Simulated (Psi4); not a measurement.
# SnGeH6 (SMILES [GeH3][SnH3]): M06-2X/def2-SVP (core potential)

Aim: the vertical singlet–triplet gap of SnGeH6 at M06-2X/def2-SVP (core potential), from 2 runs. 

Program for the calculation: Psi4 1.11.

## 1. The molecule

SnGeH6: 8 atoms, total charge 0, spin state singlet. As SMILES, `[GeH3][SnH3]`. The coordinates come from a PBE0-D4/def2-TZVP relaxation.

Bond lengths: Ge1–Sn2 2.595 Å, Ge1–H3 1.538 Å, Ge1–H4 1.538 Å, Ge1–H5 1.538 Å, Sn2–H6 1.707 Å, Sn2–H7 1.707 Å, Sn2–H8 1.707 Å. Some angles: Ge1–Sn2–H6 110.4°, Ge1–Sn2–H7 110.5°, Ge1–Sn2–H8 110.4°, Sn2–Ge1–H3 110.4°, Sn2–Ge1–H4 110.4°, Sn2–Ge1–H5 110.4°, H6–Sn2–H7 108.5°, H6–Sn2–H8 108.5°, H7–Sn2–H8 108.5°, H3–Ge1–H4 108.5°.

## 2. Energy and gradient at M06-2X/def2-SVP (core potential)

geh6sn.json

```json
{
 "schema_name": "qcschema_input",
 "schema_version": 1,
 "molecule": {
  "schema_name": "qcschema_molecule",
  "schema_version": 2,
  "symbols": ["Ge", "Sn", "H", "H", "H", "H", "H", "H"],
  "geometry": [-1.42504247, 0.54008373, -1.96777181, 1.42012918, -0.54858749, 1.87517523, -3.45971059, 2.47043896, -1.20847986, -2.74652795, -1.84928599, -2.96120084, 0.16535104, 1.67524221, -4.11828014, -0.35451262, -1.76273653, 4.28060762, 3.64906115, -2.72914247, 1.04653033, 2.92510707, 2.09589524, 2.94816173],
  "molecular_charge": 0,
  "molecular_multiplicity": 1,
  "fix_symmetry": "c1",
  "fix_com": true,
  "fix_orientation": true
 },
 "driver": "gradient",
 "model": {
  "method": "m06-2x",
  "basis": "def2-SVP"
 },
 "keywords": {
  "puream": true,
  "e_convergence": 1e-09,
  "d_convergence": 1e-08,
  "scf_type": "pk",
  "dft_radial_points": 99,
  "dft_spherical_points": 590
 }
}
```

The run is started by

```bash
$ psi4 --qcschema geh6sn.json -n 1 --memory 2200MB
```

stdout:

```text
[...]
    !!!  WARNING: ECP capability is in beta. Please check occupations closely.  !!!
[...]
  Running in c1 symmetry.
[...]
  Nuclear repulsion =  223.743527044746543
[...]
  Multiplicity = 1
[...]
  Nalpha       = 30
  Nbeta        = 30
[...]
    Number of basis functions: 88
[...]
   @RKS iter   1: -2293.10437771467923   -3.44061e+00   2.63904e-02 DIIS/ADIIS
[...]
   @RKS iter  11: -2294.52769389878404    4.09273e-12   2.45722e-09 DIIS
[...]
    Orbital Energies [Eh]
    ---------------------
    Doubly Occupied:
       1A   -400.949877     2A    -50.499519     3A    -45.039275
       4A    -45.038859     5A    -45.038859     6A     -6.495383
       7A     -5.328167     8A     -4.660492     9A     -4.659566
      10A     -4.659566    11A     -3.642815    12A     -3.641946
      13A     -3.641946    14A     -1.395973    15A     -1.395972
      16A     -1.395599    17A     -1.393324    18A     -1.393323
      19A     -1.155145    20A     -1.155143    21A     -1.153787
      22A     -1.150043    23A     -1.150043    24A     -0.630301
      25A     -0.554174    26A     -0.405483    27A     -0.405477
      28A     -0.371895    29A     -0.371879    30A     -0.325606
[...]
  @RKS Final Energy: -2294.52769389878404
   => Energetics <=
    Nuclear Repulsion Energy =            223.7435270447465427
    One-Electron Energy =               -3720.9982933756227794
    Two-Electron Energy =                1249.8204006256576122
    DFT Exchange-Correlation Energy =     -47.0933281935655899
    Empirical Dispersion Energy =           0.0000000000000000
    VV10 Nonlocal Energy =                  0.0000000000000000
    Total Energy =                      -2294.5276938987840367
[...]
 Multipole Moments:
 ------------------------------------------------------------------------------------
     Multipole            Electronic (a.u.)      Nuclear  (a.u.)        Total (a.u.)
 ------------------------------------------------------------------------------------
 L = 1.  Multiply by 2.5417464519 to convert [e a0] to [Debye]
 Dipole X            :         14.1671674          -14.1797490           -0.0125816
 Dipole Y            :         -5.1092921            5.1141660            0.0048739
 Dipole Z            :         21.7099178          -21.7275040           -0.0175862
 Magnitude           :                                                    0.0221659
[...]
  -Total Gradient:
     Atom            X                  Y                   Z
    ------   -----------------  -----------------  -----------------
       1        0.001726874665    -0.000679938952     0.002360191998
       2       -0.000850269827     0.000338379907    -0.001174222900
       3        0.001701465638    -0.001640532088    -0.000685795334
       4        0.001102434012     0.002062364310     0.000800210014
       5       -0.001384374739    -0.000958358825     0.001802101375
       6        0.002487310957     0.001599844023    -0.003052422933
       7       -0.002851795751     0.002865001328     0.001285113567
       8       -0.001874341367    -0.003589603520    -0.001262146536
[...]
```

The result, in JSON:

```text
{
 "driver": "gradient",
 "model": {
  "method": "m06-2x",
  "basis": "def2-SVP"
 },
 "success": true,
 "return_result": [0.001726874665267681, -0.0006799389521067751, 0.002360191998241362, -0.0008502698271708707, 0.00033837990684447905, -0.0011742228999597152, 0.0017014656376739823, -0.001640532088483894, -0.000685795334392364, 0.0011024340115748828, 0.00206236431035256, 0.0008002100137453443, -0.0013843747392644074, -0.0009583588245455667, 0.0018021013745395872, 0.0024873109570603194, 0.0015998440231464878, -0.0030524229326722788, -0.002851795751438166, 0.002865001327742797, 0.0012851135671386026, -0.0018743413667514017, -0.003589603520054767, -0.0012621465364912841],
 "properties": {
  "calcinfo_nbasis": 88,
  "calcinfo_nmo": 88,
  "calcinfo_nalpha": 30,
  "calcinfo_nbeta": 30,
  "calcinfo_natom": 8,
  "nuclear_repulsion_energy": 223.74352704474654,
  "return_energy": -2294.527693898784,
  "return_gradient": [0.001726874665267681, -0.0006799389521067751, 0.002360191998241362, -0.0008502698271708707, 0.00033837990684447905, -0.0011742228999597152, 0.0017014656376739823, -0.001640532088483894, -0.000685795334392364, 0.0011024340115748828, 0.00206236431035256, 0.0008002100137453443, -0.0013843747392644074, -0.0009583588245455667, 0.0018021013745395872, 0.0024873109570603194, 0.0015998440231464878, -0.0030524229326722788, -0.002851795751438166, 0.002865001327742797, 0.0012851135671386026, -0.0018743413667514017, -0.003589603520054767, -0.0012621465364912841],
  "scf_one_electron_energy": -3720.998293375623,
  "scf_two_electron_energy": 1249.8204006256576,
  "scf_xc_energy": -47.09332819356559,
  "scf_dipole_moment": [-0.012581605579232047, 0.004873853619013602, -0.017586198356546845],
  "scf_total_energy": -2294.527693898784,
  "scf_total_gradient": [0.001726874665267681, -0.0006799389521067751, 0.002360191998241362, -0.0008502698271708707, 0.00033837990684447905, -0.0011742228999597152, 0.0017014656376739823, -0.001640532088483894, -0.000685795334392364, 0.0011024340115748828, 0.00206236431035256, 0.0008002100137453443, -0.0013843747392644074, -0.0009583588245455667, 0.0018021013745395872, 0.0024873109570603194, 0.0015998440231464878, -0.0030524229326722788, -0.002851795751438166, 0.002865001327742797, 0.0012851135671386026, -0.0018743413667514017, -0.003589603520054767, -0.0012621465364912841],
  "scf_iterations": 11
 }
}
```

Wall time 22 s (1 thread of AMD EPYC 9R45 (Zen 5), shared host); peak memory 1.4 GiB.

## 3. The triplet, same level

geh6sn.xyz

```xyz
8
GeH6Sn
Ge    -0.754100     0.285800    -1.041300
Sn     0.751500    -0.290300     0.992300
H     -1.830800     1.307300    -0.639500
H     -1.453400    -0.978600    -1.567000
H      0.087500     0.886500    -2.179300
H     -0.187600    -0.932800     2.265200
H      1.931000    -1.444200     0.553800
H      1.547900     1.109100     1.560100
```

run_ase.py

```python
import numpy as np
from ase.calculators.psi4 import Psi4
from ase.io import read

a = read('geh6sn.xyz')
calc = Psi4(atoms=a, method='m06-2x', basis='def2-SVP', memory='2200MB', num_threads=1, charge=0, multiplicity=3, label='geh6sn', reference='uks')
calc.psi4.set_options({'puream': True, 'e_convergence': 1e-09, 'd_convergence': 1e-08, 'scf_type': 'pk', 'dft_radial_points': 99, 'dft_spherical_points': 590, 'maxiter': 100})
a.calc = calc

forces = a.get_forces()
print(f'energy: {a.get_potential_energy():.6f} eV')
print('forces / eV A^-1')
print(np.round(forces, 5))
```

The run is started by

```bash
$ python run_ase.py
```

geh6sn.dat (excerpt; [...] marks lines left out):

```text
[...]
  Running in c1 symmetry.
[...]
  Nuclear repulsion =  223.743526757569867
[...]
  Multiplicity = 3
[...]
  Nalpha       = 31
  Nbeta        = 29
[...]
    Number of basis functions: 88
[...]
   @UKS iter   1: -2292.68199421903637   -2.99611e+00   2.68130e-02 DIIS/ADIIS
[...]
   @UKS iter  22: -2294.31006143073319   -1.81899e-11   6.09796e-09 DIIS
[...]
   @S^2 Observed:                2.008641406E+00
[...]
  @UKS Final Energy: -2294.31006143073319
   => Energetics <=
    Nuclear Repulsion Energy =            223.7435267575698674
    One-Electron Energy =               -3720.0196189563812368
    Two-Electron Energy =                1249.0619332407602542
    DFT Exchange-Correlation Energy =     -47.0959024726819280
    Empirical Dispersion Energy =           0.0000000000000000
    VV10 Nonlocal Energy =                  0.0000000000000000
    Total Energy =                      -2294.3100614307331853
  UHF NO Occupations:
  HONO-2 :   29  A 1.9989802
  HONO-1 :   30  A 1.0000000
[...]
 Multipole Moments:
 ------------------------------------------------------------------------------------
     Multipole            Electronic (a.u.)      Nuclear  (a.u.)        Total (a.u.)
 ------------------------------------------------------------------------------------
 L = 1.  Multiply by 2.5417464519 to convert [e a0] to [Debye]
 Dipole X            :         33.4924460          -33.7272120           -0.2347660
 Dipole Y            :        -12.8159256           12.9052945            0.0893689
 Dipole Z            :         45.2367684          -45.5524116           -0.3156432
 Magnitude           :                                                    0.4034012
[...]
  -Total Gradient:
     Atom            X                  Y                   Z
    ------   -----------------  -----------------  -----------------
       1        0.072854333062    -0.027811690526     0.098161517473
       2       -0.065669716285     0.025049152793    -0.088433243359
       3        0.003193867851    -0.004311060826    -0.004986834890
       4        0.001302530328     0.007209693408    -0.000338052478
       5       -0.006475992143    -0.002137860607     0.002642278743
       6        0.005804140408     0.003602965738    -0.006901679869
       7       -0.006596957341     0.006642174638     0.002920375981
       8       -0.004327186948    -0.008269146236    -0.002944560188
[...]
```

The script printed:

```text
energy: -62431.356741 eV
forces / eV A^-1
[[-3.74632  1.43013 -5.04767]
 [ 3.37687 -1.28808  4.54742]
 [-0.16424  0.22168  0.25643]
 [-0.06698 -0.37074  0.01738]
 [ 0.33301  0.10993 -0.13587]
 [-0.29846 -0.18527  0.3549 ]
 [ 0.33923 -0.34155 -0.15017]
 [ 0.22251  0.42522  0.15142]]
```

Run time: 57 s. Hardware: 1 thread of AMD EPYC 9R45 (Zen 5), shared host; peak memory 1.4 GiB.

## 4. Summary of results

Level: M06-2X/def2-SVP (core potential).

| quantity | value |
| --- | --- |
| singlet: total energy | -2294.52769 Eh |
| singlet: dipole moment | 0.06 D |
| singlet: HOMO energy | -8.86 eV |
| singlet: LUMO energy | 1.05 eV |
| singlet: HOMO–LUMO gap | 9.91 eV |
| singlet: largest force on an atom | 0.219 eV/Å |
| triplet: total energy | -2294.31006 Eh |
| triplet: dipole moment | 1.03 D |
| triplet: HOMO energy (highest over α and β) | -3.18 eV |
| triplet: ⟨S²⟩ | 2.009 |
| triplet: largest force on an atom | 6.447 eV/Å |
| vertical energy of the triplet above the singlet | 5.922 eV |

At this shape the triplet lies 5.92 eV (571 kJ/mol) above the singlet.
